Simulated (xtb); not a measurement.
# C2H7InO (SMILES CO[CH2][InH2]) at GFN2-xTB

Aim: the vertical ionisation energy of C2H7InO at GFN2-xTB, from 2 runs. 

The results are computed with xtb 6.7.1.

12 further runs of the same task are left out: 12 set aside as unsound or not needed.

**1. Starting point**

The species is C2H7InO (11 atoms), meant as a singlet with charge 0. SMILES: `CO[CH2][InH2]`. The shape comes from GFN2-xTB, which is rough for such elements, and wasn't checked as a minimum. This is one conformer, not always the lowest.

Bond lengths: C1–O2 1.389 Å, O2–C3 1.399 Å, C3–In4 2.291 Å, C1–H5 1.114 Å, C1–H6 1.089 Å, C1–H7 1.099 Å, C3–H8 1.093 Å, C3–H9 1.103 Å, In4–H10 1.766 Å, In4–H11 1.757 Å. Some angles: C1–O2–C3 113.3°, O2–C3–In4 110.5°, O2–C1–H5 110.6°, O2–C1–H6 107.6°, O2–C1–H7 111.7°, O2–C3–H8 106.5°, O2–C3–H9 111.4°, In4–C3–H8 111.7°, In4–C3–H9 107.5°, C3–In4–H10 122.0°.

**2. Energy and gradient at GFN2-xTB**

Input file xtb.inp:

```
$chrg 0
$spin 0
$end
```

Input file struc.tmol:

```
$coord
     -1.576995348261      2.356564066453      1.026159080194  c
     -1.022020579981      0.152349720167      2.340558086178  o
      1.202319349532     -1.019601730542      1.525538105888  c
      0.818723843494     -2.294562152304     -2.593875873184  in
     -1.892692994641      1.941523517702     -1.014121524780  h
     -3.297194142247      3.145108983737      1.835150834147  h
     -0.034563090819      3.740693966435      1.163220916013  h
      1.522193290647     -2.618272237453      2.792542780666  h
      2.829638104492      0.279018062301      1.632024173011  h
      3.175892622307     -1.654190660452     -4.868350236783  h
     -1.725282157261     -4.028650433306     -3.838865238610  h
$end
```

Run with:

```bash
$ xtb struc.tmol --gfn2 --json --grad -I xtb.inp > run.log
```

Log (excerpt; [...] marks lines left out):

```text
* xtb version 6.7.1
[...]
          :  # basis functions                  29          :
[...]
          :  # electrons                        24          :
[...]
          :  Hamiltonian                  GFN2-xTB          :
[...]
          :  net charge                          0          :
          :  unpaired electrons                  0          :
[...]
   *** convergence criteria satisfied after 12 iterations ***
[...]
         ::                     SUMMARY                     ::
         :::::::::::::::::::::::::::::::::::::::::::::::::::::
         :: total energy             -13.065851708540 Eh    ::
         :: gradient norm              0.000594944215 Eh/a0 ::
         :: HOMO-LUMO gap              3.670426228576 eV    ::
         ::.................................................::
         :: SCC energy               -13.167723396928 Eh    ::
         :: -> isotropic ES            0.020502293802 Eh    ::
         :: -> anisotropic ES          0.003885304721 Eh    ::
         :: -> anisotropic XC          0.001208724987 Eh    ::
         :: -> dispersion             -0.005403767336 Eh    ::
         :: repulsion energy           0.101871688388 Eh    ::
         :: add. restraining           0.000000000000 Eh    ::
         :: total charge              -0.000000000000 e     ::
         :::::::::::::::::::::::::::::::::::::::::::::::::::::
[...]
        12        2.0000           -0.3781409             -10.2897 (HOMO)
        13                         -0.2432552              -6.6193 (LUMO)
[...]
     #   Z          covCN         q      C6AA      α(0)
     1   6 c        3.664     0.048    20.020     6.418
     2   8 o        1.713    -0.254    18.201     5.760
     3   6 c        3.564     0.003    21.383     6.737
     4  49 in       2.624     0.165   276.673    31.485
     5   1 h        0.921     0.036     2.503     2.474
     6   1 h        0.925     0.070     2.090     2.261
     7   1 h        0.923     0.044     2.394     2.420
     8   1 h        0.924     0.065     2.136     2.286
     9   1 h        0.923     0.050     2.325     2.385
    10   1 h        0.889    -0.121     6.381     3.953
    11   1 h        0.892    -0.107     5.819     3.775
[...]
     #   Z sym  total        # sym  WBO       # sym  WBO       # sym  WBO
 ---------------------------------------------------------------------------
     1   6 c    3.956 --     2 o    1.016     6 h    0.975     7 h    0.965
                             5 h    0.926
     2   8 o    2.225 --     1 c    1.016     3 c    1.010     4 in   0.108
     3   6 c    3.896 --     2 o    1.010     8 h    0.943     9 h    0.927
                             4 in   0.709    10 h    0.141    11 h    0.138
     4  49 in   2.434 --    11 h    0.717     3 c    0.709    10 h    0.708
                             2 o    0.108
     5   1 h    0.999 --     1 c    0.926
     6   1 h    0.995 --     1 c    0.975
     7   1 h    0.998 --     1 c    0.965
     8   1 h    0.996 --     3 c    0.943
     9   1 h    0.998 --     3 c    0.927
    10   1 h    0.985 --     4 in   0.708     3 c    0.141    11 h    0.105
[...]
molecular dipole:
                 x           y           z       tot (Debye)
 q only:        0.062       0.621       0.439
   full:        0.174       0.673       0.503       2.182
molecular quadrupole (traceless):
[...]
          | TOTAL ENERGY              -13.065851708540 Eh   |
          | GRADIENT NORM               0.000594944215 Eh/α |
          | HOMO-LUMO GAP               3.670426228576 eV   |
           -------------------------------------------------
[...]
```

Standard error:

```text
normal termination of xtb
```

Wall time 0.042 s (1 thread of Intel Xeon Platinum 8259CL at 2.50GHz (Skylake/Cascade Lake), shared host).

**3. The doublet cation at the same level**

Input file start.xyz:

```xyz
11

C     -0.83451     1.24704     0.54302
O     -0.54083     0.08062     1.23857
C      0.63624    -0.53955     0.80728
In     0.43325    -1.21423    -1.37262
H     -1.00157     1.02741    -0.53665
H     -1.74480     1.66432     0.97112
H     -0.01829     1.97949     0.61555
H      0.80551    -1.38553     1.47775
H      1.49738     0.14765     0.86363
H      1.68061    -0.87536    -2.57622
H     -0.91298    -2.13187    -2.03144
```

Run with:

```bash
$ xtb -c 1 -u 1 --grad --json -- start.xyz > out.txt 2> xtb.err
```

Log (excerpt; [...] marks lines left out):

```text
* xtb version 6.7.1
[...]
          :  # basis functions                  29          :
[...]
          :  # electrons                        23          :
[...]
          :  Hamiltonian                  GFN2-xTB          :
[...]
          :  net charge                          1          :
          :  unpaired electrons                  1          :
[...]
   *** convergence criteria satisfied after 15 iterations ***
[...]
         ::                     SUMMARY                     ::
         :::::::::::::::::::::::::::::::::::::::::::::::::::::
         :: total energy             -12.585583447445 Eh    ::
         :: gradient norm              0.084283630075 Eh/a0 ::
         :: HOMO-LUMO gap              3.889610988109 eV    ::
         ::.................................................::
         :: SCC energy               -12.687455135835 Eh    ::
         :: -> isotropic ES            0.104968530579 Eh    ::
         :: -> anisotropic ES         -0.005352207647 Eh    ::
         :: -> anisotropic XC          0.004327572157 Eh    ::
         :: -> dispersion             -0.004333246326 Eh    ::
         :: repulsion energy           0.101871688390 Eh    ::
         :: add. restraining           0.000000000000 Eh    ::
         :: total charge               1.000000000000 e     ::
         :::::::::::::::::::::::::::::::::::::::::::::::::::::
[...]
        12        1.0125           -0.5832776             -15.8718 (HOMO)
        13                         -0.4403371             -11.9822 (LUMO)
[...]
molecular dipole:
                 x           y           z       tot (Debye)
 q only:        0.493      -0.383      -0.558
   full:        0.654      -0.451      -0.497       2.382
molecular quadrupole (traceless):
[...]
          | TOTAL ENERGY              -12.585583447445 Eh   |
          | GRADIENT NORM               0.084283630075 Eh/α |
          | HOMO-LUMO GAP               3.889610988109 eV   |
           -------------------------------------------------
[...]
```

Standard error:

```text
normal termination of xtb
```

Wall time 0.047 s (1 thread of Intel Xeon Platinum 8259CL at 2.50GHz (Skylake/Cascade Lake), shared host).

**4. What came out**

Level: GFN2-xTB.

| quantity | value |
| --- | --- |
| singlet C2H7InO: total energy | -13.06585 Eh |
| singlet C2H7InO: dipole moment | 2.18 D |
| singlet C2H7InO: HOMO energy | -10.29 eV |
| singlet C2H7InO: LUMO energy | -6.62 eV |
| singlet C2H7InO: HOMO–LUMO gap | 3.67 eV |
| singlet C2H7InO: dispersion energy | -14.19 kJ/mol |
| singlet C2H7InO: largest force on an atom | 0.022 eV/Å |
| singlet C2H7InO: mean polarisability (D4 model) | 70.0 bohr³ |
| doublet cation: total energy | -12.58558 Eh |
| doublet cation: HOMO energy (partly filled) | -15.87 eV |
| doublet cation: LUMO energy | -11.98 eV |
| doublet cation: dispersion energy | -11.38 kJ/mol |
| doublet cation: largest force on an atom | 3.164 eV/Å |
| doublet cation: mean polarisability (D4 model) | 64.2 bohr³ |
| vertical ionisation energy (to the doublet cation) | 13.069 eV |

In words: Removing an electron at fixed nuclei costs 13.07 eV (1261 kJ/mol). No empirical shift is applied, and without it xTB methods put this difference several eV too high. Mulliken charges (singlet C2H7InO) run from -0.25 on O2 to +0.16 on In4.
